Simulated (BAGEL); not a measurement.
# C2H2F2Si (SMILES C#C[SiH](F)F): B3LYP/6-31G(d) (density fitting with qzvpp-jkfit, spherical functions)

Aim: the energy change on altering one bond length of C2H2F2Si at B3LYP/6-31G* (density fitting with qzvpp-jkfit, spherical functions), from 2 runs. 

The calculation is run with BAGEL 1.2.2.

## (1) Starting point

The species is C2H2F2Si (7 atoms), meant as a singlet with charge 0. As SMILES, `C#C[SiH](F)F`. The shape is that of a PBE0-D4/def2-TZVP optimisation.

Bond lengths: C1–C2 1.205 Å, C2–Si3 1.807 Å, Si3–F4 1.582 Å, Si3–F5 1.582 Å, C1–H6 1.067 Å, Si3–H7 1.469 Å. Angles: C1–C2–Si3 177.5°, C2–Si3–F4 109.1°, C2–Si3–F5 109.1°, F4–Si3–F5 107.6°, C2–C1–H6 179.6°, C2–Si3–H7 112.9°, F4–Si3–H7 109.0°, F5–Si3–H7 109.0°.

## (2) The energy at B3LYP/6-31G(d) (density fitting with qzvpp-jkfit, spherical functions)

input.json reads:

```json
{ "bagel": [

{
  "title": "molecule",
  "basis": "6-31gs.json",
  "df_basis": "qzvpp-jkfit",
  "angstrom": true,
  "geometry": [
    { "atom": "C", "xyz": [       0.018800,       0.918500,       1.732500 ] },
    { "atom": "C", "xyz": [      -0.002200,       0.352300,       0.669000 ] },
    { "atom": "Si", "xyz": [       0.043800,      -0.502700,      -0.922800 ] },
    { "atom": "F", "xyz": [      -0.825500,      -1.820800,      -0.828400 ] },
    { "atom": "F", "xyz": [      -0.609800,       0.422400,      -2.027000 ] },
    { "atom": "H", "xyz": [       0.030200,       1.420300,       2.673700 ] },
    { "atom": "H", "xyz": [       1.406000,      -0.858000,      -1.342700 ] }
  ]
},

{
  "title": "ks",
  "xc_func": "b3lyp"
},

{
  "title": "print",
  "file": "orbitals.molden",
  "orbitals": true
}

]}
```

The basis set 6-31G* is read from a file made from the Basis Set Exchange's data (not shown).

Command:

```bash
$ BAGEL_NUM_THREADS=1 BAGEL input.json > input.out
```

What it wrote:

```text
* using 1 threads per process

  ===============================================================
  ===============================================================

  *** Geometry ***

  { "atom" : "C", "xyz" : [      0.035527,      1.735713,      3.273951 ] },
  { "atom" : "C", "xyz" : [     -0.004157,      0.665751,      1.264227 ] },
  { "atom" : "Si", "xyz" : [      0.082770,     -0.949965,     -1.743839 ] },
  { "atom" : "F", "xyz" : [     -1.559969,     -3.440813,     -1.565449 ] },
  { "atom" : "F", "xyz" : [     -1.152355,      0.798220,     -3.830475 ] },
  { "atom" : "H", "xyz" : [      0.057070,      2.683978,      5.052561 ] },
  { "atom" : "H", "xyz" : [      2.656955,     -1.621385,     -2.537335 ] },

  Number of auxiliary basis functions:      468

  Since a DF basis is specified, we compute 2- and 3-index integrals:
    o Being stored without compression. Storage requirement is 0.023 GB

  Number of basis functions:       78
  Number of electrons      :       46

    * METHOD: MOLECULE                             0.43

  *** Kohn-Sham DFT ***

    * Removing 11710 points whose weight is below 1.00e-10
    * Grid points: 92632

  === Nuclear Repulsion ===
   210.9345430132

       - DIIS with orbital gradients will be used.

  === KS iteration (b3lyp / 6-31gs.json) ===
      0       -520.71775955          0.13274423           0.70
      1       -314.40422590          0.21233975           0.44
      2       -432.10320419          0.15753102           0.40
      3       -546.03563224          0.16399014           0.39
      4       -563.87807683          0.07475230           0.40
      5       -566.44172775          0.02185623           0.40
      6       -566.47730847          0.01980562           0.42
      7       -566.63096553          0.00519666           0.46
      8       -566.63419087          0.00493317           0.40
      9       -566.64429640          0.00071590           0.40
     10       -566.64452618          0.00005437           0.53
     11       -566.64452724          0.00001501           0.57
     12       -566.64452725          0.00001439           0.49
     13       -566.64452733          0.00000167           0.40
     14       -566.64452734          0.00000098           0.40
     15       -566.64452734          0.00000014           0.40
     16       -566.64452734          0.00000008           0.40
     17       -566.64452734          0.00000001           0.40
     18       -566.64452734          0.00000001           0.40
    * SCF iteration converged.

    * Permanent dipole moment:
           (   -0.449621,    -0.306408,    -0.654751) a.u.

    * METHOD: KS                                   9.15

    * METHOD: PRINT                                0.02

  ===============================================================
```

Wall time 10 s (1 thread of Intel Xeon Platinum 8259CL at 2.50GHz (Skylake/Cascade Lake), shared host); peak memory 0.36 GiB.

## (3) The distorted shape, same level

input.json reads:

```json
{ "bagel" : [

{
  "title" : "molecule",
  "basis" : "6-31gs.json",
  "df_basis" : "qzvpp-jkfit",
  "angstrom" : true,
  "geometry" : [
    { "atom" : "C", "xyz" : [       0.005000,       1.174991,       2.210024 ] },
    { "atom" : "C", "xyz" : [      -0.016000,       0.608791,       1.146524 ] },
    { "atom" : "Si", "xyz" : [       0.043800,      -0.502700,      -0.922800 ] },
    { "atom" : "F", "xyz" : [      -0.825500,      -1.820800,      -0.828400 ] },
    { "atom" : "F", "xyz" : [      -0.609800,       0.422400,      -2.027000 ] },
    { "atom" : "H", "xyz" : [       0.016400,       1.676791,       3.151224 ] },
    { "atom" : "H", "xyz" : [       1.406000,      -0.858000,      -1.342700 ] }
  ]
},

{ "title" : "ks", "xc_func" : "b3lyp" },

{ "title" : "print", "file" : "orbitals.molden", "orbitals" : true }

]}
```

The basis set 6-31G* is read from a file made from the Basis Set Exchange's data (not shown).

Command:

```bash
$ BAGEL_NUM_THREADS=1 BAGEL input.json > input.out
```

What it wrote:

```text
* using 1 threads per process

  ===============================================================
  ===============================================================

  *** Geometry ***

  { "atom" : "C", "xyz" : [      0.009449,      2.220411,      4.176340 ] },
  { "atom" : "C", "xyz" : [     -0.030236,      1.150448,      2.166616 ] },
  { "atom" : "Si", "xyz" : [      0.082770,     -0.949965,     -1.743839 ] },
  { "atom" : "F", "xyz" : [     -1.559969,     -3.440813,     -1.565449 ] },
  { "atom" : "F", "xyz" : [     -1.152355,      0.798220,     -3.830475 ] },
  { "atom" : "H", "xyz" : [      0.030992,      3.168676,      5.954950 ] },
  { "atom" : "H", "xyz" : [      2.656955,     -1.621385,     -2.537335 ] },

  Number of auxiliary basis functions:      468

  Since a DF basis is specified, we compute 2- and 3-index integrals:
    o Being stored without compression. Storage requirement is 0.023 GB

  Number of basis functions:       78
  Number of electrons      :       46

    * METHOD: MOLECULE                             0.43

  *** Kohn-Sham DFT ***

    * Removing 11048 points whose weight is below 1.00e-10
    * Grid points: 93294

  === Nuclear Repulsion ===
   197.5998813238

       - DIIS with orbital gradients will be used.

  === KS iteration (b3lyp / 6-31gs.json) ===
      0       -516.71295999          0.11557736           0.46
      1       -301.71312518          0.17943826           0.44
      2       -429.22584752          0.14744892           0.40
      3       -552.19379034          0.09339381           0.43
      4       -561.43687366          0.07198791           0.55
      5       -549.26241487          0.11693659           0.40
      6       -550.84289432          0.11672036           0.43
      7       -547.96443008          0.12028032           0.40
      8       -565.91582473          0.03640461           0.40
      9       -561.49207656          0.07683997           0.40
     10       -566.54979229          0.00849430           0.40
     11       -566.55626700          0.00758187           0.48
     12       -566.58207143          0.00152338           0.58
     13       -566.58299539          0.00034638           0.51
     14       -566.58299263          0.00035492           0.55
     15       -566.58304664          0.00002948           0.40
     16       -566.58304706          0.00000736           0.40
     17       -566.58304709          0.00000128           0.40
     18       -566.58304709          0.00000078           0.40
     19       -566.58304709          0.00000037           0.44
     20       -566.58304709          0.00000005           0.40
     21       -566.58304709          0.00000005           0.43
     22       -566.58304709          0.00000001           0.41
    * SCF iteration converged.

    * Permanent dipole moment:
           (   -0.497949,     0.121099,     0.136620) a.u.

    * METHOD: KS                                  10.81

    * METHOD: PRINT                                0.01

  ===============================================================
```

It took 12 s on 1 thread of Intel Xeon Platinum 8259CL at 2.50GHz (Skylake/Cascade Lake), shared host; peak memory 0.37 GiB.

## (4) Summary of results

Level: B3LYP/6-31G* (density fitting with qzvpp-jkfit, spherical functions).

```
                                                          quantity          value
                                         first shape: total energy  -566.64453 Eh
                                        first shape: dipole moment         2.16 D
                                          first shape: HOMO energy       -8.36 eV
                                          first shape: LUMO energy       -0.51 eV
                                        first shape: HOMO–LUMO gap        7.85 eV
                                     distorted shape: total energy  -566.58305 Eh
                                    distorted shape: dipole moment         1.35 D
                                      distorted shape: HOMO energy       -7.46 eV
                                      distorted shape: LUMO energy       -0.74 eV
                                    distorted shape: HOMO–LUMO gap        6.72 eV
energy change with the C2–Si3 bond stretched from 1.807 to 2.350 Å       1.673 eV
```

What this shows: With the C2–Si3 bond stretched from 1.807 to 2.350 Å the energy rises by 1.67 eV (161 kJ/mol). The first shape isn't relaxed at this level, so the change isn't measured from a minimum.
